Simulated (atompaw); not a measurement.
# Magnesium: generating and testing a PAW (atompaw) potential

Task: generate the file, and judge it by its logarithmic derivatives, its ghosts and its cutoff.

Program: atompaw 4.2.0.5. Reference atom: PBE, scalar-relativistic, spherical and spin-unpolarised. All values are calculated.

## Step 1: Settings

The settings as typed:

```json
{
 "element": "magnesium (Mg, Z = 12)",
 "type": "PAW",
 "frozen core": "[He]",
 "valence charge": "10",
 "reference configuration": "2s2 2p6 3s2 3p0",
 "partial waves": "2s (bound): rc 1.05 bohr; 3s (bound): rc 1.55 bohr; 2p (bound): rc 0.85 bohr; 3p (bound, empty): rc 1.55 bohr",
 "local potential": "bessel scheme, radius 1.55 bohr",
 "core correction": "smooth core density matched at 0.95 bohr",
 "augmentation charge": "besselshape compensation charge, radius 1.45 bohr; PAW radius 1.55 bohr; waves and projectors: custom rrkj gramschmidtortho"
}
```

An earlier all-electron run gives the scale for the radii.

All-electron outer shells of the reference configuration (PBE, scalar-relativistic, ld1.x):

```
shell  level (eV)  outermost node (bohr)  outermost maximum (bohr)
   1s    -1259.65                      –                      0.09
   2s      -79.85                   0.18                      0.54
   2p      -46.61                      –                      0.48
   3s       -4.70                   0.90                      2.56
   3p       -1.33                   0.96                      3.46
```

## Step 2: Generation

Contents of Mg.input:

```
Mg 12
GGA-PBE scalarrelativistic loggrid 1500 logderivrange -8 5 326
3 3 0 0 0 0
3 1 0
0 0 0
c
v
v
v
v
1
1.55 1.45 1.55 0.95
n
n
custom rrkj gramschmidtortho besselshape
bessel
1.05
1.55
0.85
1.55
PWSCFOUT
UPFDX 0.0125d0 UPFXMIN -7.d0 UPFZMESH 12.d0
END
```

Launch:

```bash
$ atompaw < Mg.input > Mg.log
```

What the program wrote to the file Mg (summary file):

```text
 Completed calculations for Mg (AE)

 Exchange-correlation type: GGA, Perdew-Burke-Ernzerhof

 Radial integration grid is logarithmic 
 r0 =   6.5145318E-04 h =   7.8174382E-03   n =      1500 rmax =   8.0000000E+01

 Scalar relativistic calculation

 AEatom converged in  30 iterations
   nz     =  12.00
   delta  =       7.388597096306E-17

 All Electron Orbital energies:         
  n  l      occupancy      energy
  1  0      2.0000000E+00 -9.2582622E+01
  2  0      2.0000000E+00 -5.8685342E+00
  3  0      2.0000000E+00 -3.4584762E-01
  2  1      6.0000000E+00 -3.4260501E+00
  3  1      0.0000000E+00 -9.7748524E-02

 Total energy
   Total                    :     -400.55967228090151

 ---
 Completed calculations for Mg (SC)

 Exchange-correlation type: GGA, Perdew-Burke-Ernzerhof

 Radial integration grid is logarithmic 
 r0 =   6.5145318E-04 h =   7.8174382E-03   n =      1500 rmax =   8.0000000E+01

 Scalar relativistic calculation

 SCatom converged in   1 iterations
   nz     =  12.00
   delta  =       7.014145962307E-19

 Valence Electron Orbital energies:         
  n  l      occupancy      energy
   2  0      2.0000000E+00 -5.8685342E+00
   3  0      2.0000000E+00 -3.4584762E-01
   2  1      6.0000000E+00 -3.4260501E+00
   3  1      0.0000000E+00 -9.7748525E-02

 Total energy
   Total                    :     -400.55967228101724
   Valence                  :     -141.28921142838428

 PAW parameters: 
       lmax =            1
         rc =    1.5552357687582476     
        irc =          996
   rc_shape =    1.4495304516751477     
    rc_vloc =    1.5552357687582476     
    rc_core =   0.95014748466531818     
   Vloc: truncated form - Vps(r)=A.sin(qr)/r for r<rc
   Projector type: RRKJ pseudization + Gram-Schmidt ortho.
   Bessel compensation charge shape zeroed at   1.4495E+00

 Number of basis functions     4
 No.   n  nodes  l      Energy         Cp coeff         Occ
  1    2    1    0   -0.5868534E+01  0.1000000E+01  0.2000000E+01
  2    3    2    0   -0.3458476E+00  0.3483221E+00  0.2000000E+01
  3    2    0    1   -0.3426050E+01  0.1000000E+01  0.6000000E+01
  4    3    1    1   -0.9774853E-01  0.1841939E+00  0.0000000E+00

 Eigenvalues of overlap operator (in the basis of projectors):
    1        1.29277981E-02
    2        1.15346793E-01
    3        8.15565719E+00
    4        7.78124381E+01

 Orbital leakage outside PAW augmentation regions
   orb  is_core?  %out_of_sphere
   1 0    T           0.00
   2 0    F           1.56
   3 0    F          93.47
   2 1    F           2.91
   3 1    F          97.87

 Summary of PAW energies
   Total valence energy     :   -141.28920368181417
   Smooth energy            :     78.66640741968141
   One center               :   -219.95561110149558
   Smooth kinetic           :     66.00732486913967
   Vloc energy              :     22.98744292951597
   Smooth exch-corr         :    -15.03596101462676
   One-center xc            :    -17.63789440160547
```

Run time: 1.5 s. Hardware: 1 thread of Intel Xeon 6975P-C, shared host.

All-electron and pseudo partial waves u(r) = r·R(r), from the program's wave files:

| r (bohr) | 3s AE | 3s PS |
| --- | --- | --- |
| 0.060 | -0.1225 | 0.1494 |
| 0.119 | -0.0839 | 0.2895 |
| 0.179 | 0.0045 | 0.4187 |
| 0.238 | 0.0924 | 0.5271 |
| 0.298 | 0.1638 | 0.6140 |
| 0.358 | 0.2117 | 0.6741 |
| 0.417 | 0.2364 | 0.7055 |
| 0.477 | 0.2418 | 0.7095 |
| 0.537 | 0.2311 | 0.6867 |
| 0.596 | 0.2085 | 0.6409 |
| 0.656 | 0.1765 | 0.5745 |
| 0.715 | 0.1388 | 0.4941 |
| 0.775 | 0.0962 | 0.4020 |
| 0.835 | 0.0511 | 0.3045 |
| 0.894 | 0.0057 | 0.2078 |
| 0.954 | -0.0407 | 0.1127 |
| 1.013 | -0.0856 | 0.0252 |
| 1.073 | -0.1301 | -0.0554 |
| 1.133 | -0.1729 | -0.1263 |
| 1.192 | -0.2131 | -0.1865 |
| 1.252 | -0.2518 | -0.2387 |
| 1.312 | -0.2883 | -0.2829 |
| 1.371 | -0.3218 | -0.3202 |
| 1.431 | -0.3535 | -0.3533 |
| 1.490 | -0.3824 | -0.3824 |
| 1.550 | -0.4095 | -0.4095 |

## Step 3: Does it scatter like the atom?

Taken from the files of the generation run. The phase is arctan(r·u′/u) with u = r·R, unwrapped, with energies in Ry. A pole is an energy at which the radial function vanishes at the test radius. The pseudo phase is shifted by a multiple of π to meet the all-electron one at the reference energy. Levels narrower than the energy grid can be missing from the poles. The last column is the largest difference on the grid between −1 and +1 Ry.

| channel | radius (bohr) | reference (Ry) | poles AE | poles PS | window around the reference with phases within 0.05 rad (Ry) | largest difference near zero (rad) |
| --- | --- | --- | --- | --- | --- | --- |
| s | 1.55 | -0.35 | -5.57 | -5.57 | the whole range | 0.003 |
| p | 1.55 | -0.10 | -3.06 | -3.07 | below 1.6 | 0.008 |

Phases (rad) along the scan:

```
E (Ry)    p AE    p PS    s AE    s PS
 -8.00   1.321   1.307   1.272   1.274
 -7.52   1.310   1.296   1.239   1.242
 -7.04   1.297   1.283   1.181   1.183
 -6.56   1.282   1.268   1.019   1.023
 -6.08   1.262   1.248  -0.403  -0.399
 -5.60   1.235   1.221  -1.554  -1.554
 -5.12   1.195   1.181  -1.700  -1.699
 -4.64   1.125   1.109  -1.760  -1.759
 -4.16   0.946   0.926  -1.799  -1.798
 -3.68  -0.182  -0.199  -1.831  -1.829
 -3.20  -1.486  -1.488  -1.860  -1.859
 -2.72  -1.690  -1.694  -1.889  -1.888
 -2.24  -1.773  -1.777  -1.922  -1.921
 -1.76  -1.828  -1.831  -1.959  -1.958
 -1.28  -1.874  -1.876  -2.003  -2.003
 -0.80  -1.920  -1.921  -2.058  -2.058
 -0.32  -1.970  -1.970  -2.128  -2.128
  0.16  -2.029  -2.029  -2.222  -2.222
  0.64  -2.104  -2.108  -2.354  -2.352
  1.12  -2.204  -2.220  -2.545  -2.538
  1.60  -2.346  -2.397  -2.819  -2.803
  2.08  -2.555  -2.700  -3.180  -3.149
  2.56  -2.864  -3.199  -3.559  -3.515
  3.04  -3.264  -3.762  -3.869  -3.821
  3.52  -3.660  -4.147  -4.087  -4.042
  4.00  -3.959  -4.369  -4.237  -4.195
  4.48  -4.161  -4.504  -4.343  -4.304
  4.96  -4.298  -4.594  -4.420  -4.383
```

## Step 4: Plane-wave convergence, by spherical Bessel functions

A separate test, outside the generator: the pseudo-atom's Hamiltonian at the reference potential is diagonalised in spherical Bessel functions j_l(qr) that vanish at 20 bohr, with q² up to the cutoff.

All-electron valence levels (Ry): 2s -5.8685, 3s -0.3458, 2p -3.4261, 3p -0.0977. The lowest levels of each channel (Ry) by cutoff; the last column sums, over occupied levels, occupation times the distance from the level at 400 Ry. A positive value at high cutoff is not a bound level.

```csv
cutoff (Ry),s #1,s #2,p #1,p #2,d #1,f #1,Σ f·Δε (mRy)
8,-5.4660,-0.2281,-2.0260,-0.0330,0.0531,0.1079,9440.7
18,-5.7250,-0.2670,-2.3718,-0.0423,0.0531,0.1079,6769.8
30,-5.8174,-0.3199,-2.4041,-0.0478,0.0531,0.1079,6285.7
50,-5.8678,-0.3453,-3.0397,-0.0944,0.0531,0.1079,2320.2
70,-5.8681,-0.3458,-3.3513,-0.0972,0.0531,0.1079,449.0
110,-5.8685,-0.3458,-3.4247,-0.0977,0.0531,0.1079,7.9
160,-5.8685,-0.3458,-3.4255,-0.0977,0.0531,0.1079,3.2
200,-5.8685,-0.3458,-3.4259,-0.0977,0.0531,0.1079,0.6
260,-5.8685,-0.3459,-3.4259,-0.0977,0.0531,0.1079,0.4
400,-5.8685,-0.3459,-3.4260,-0.0977,0.0531,0.1079,0.0
```

The sum stays within 10 mRy from 110 Ry and within 1 mRy from 200 Ry. The sum leaves out empty levels, which can need more. Ghost test: no level below the all-electron spectrum of its channel (s, p, d, f tested).

## Step 5: Outcome

| quantity | value |
| --- | --- |
| cutoffs for 10 and 1 mRy, occupied levels | 110 Ry and 200 Ry |
| bound ghosts | none found |
| largest phase difference near zero energy, channels read | 0.008 rad |
| lowest eigenvalue of the overlap (Bessel basis) | 0.005 (p) |
| share of valence orbitals outside the PAW sphere | 2s 2 %, 3s 93 %, 2p 3 %, 3p 98 % |
| UPF file | written |

The overlap operator is nearly singular (0.005). By its cutoff, 110 Ry for the looser tolerance, it is hard. The slowest occupied level is 2p: taken alone it needs 120 Ry to come within 1 mRy, against 50 Ry for 2s. It is free of bound ghosts as far as tested. Near zero energy the phases of the channels with partial waves agree within 0.008 rad. These are tests on the free atom; a crystal test is still owed.
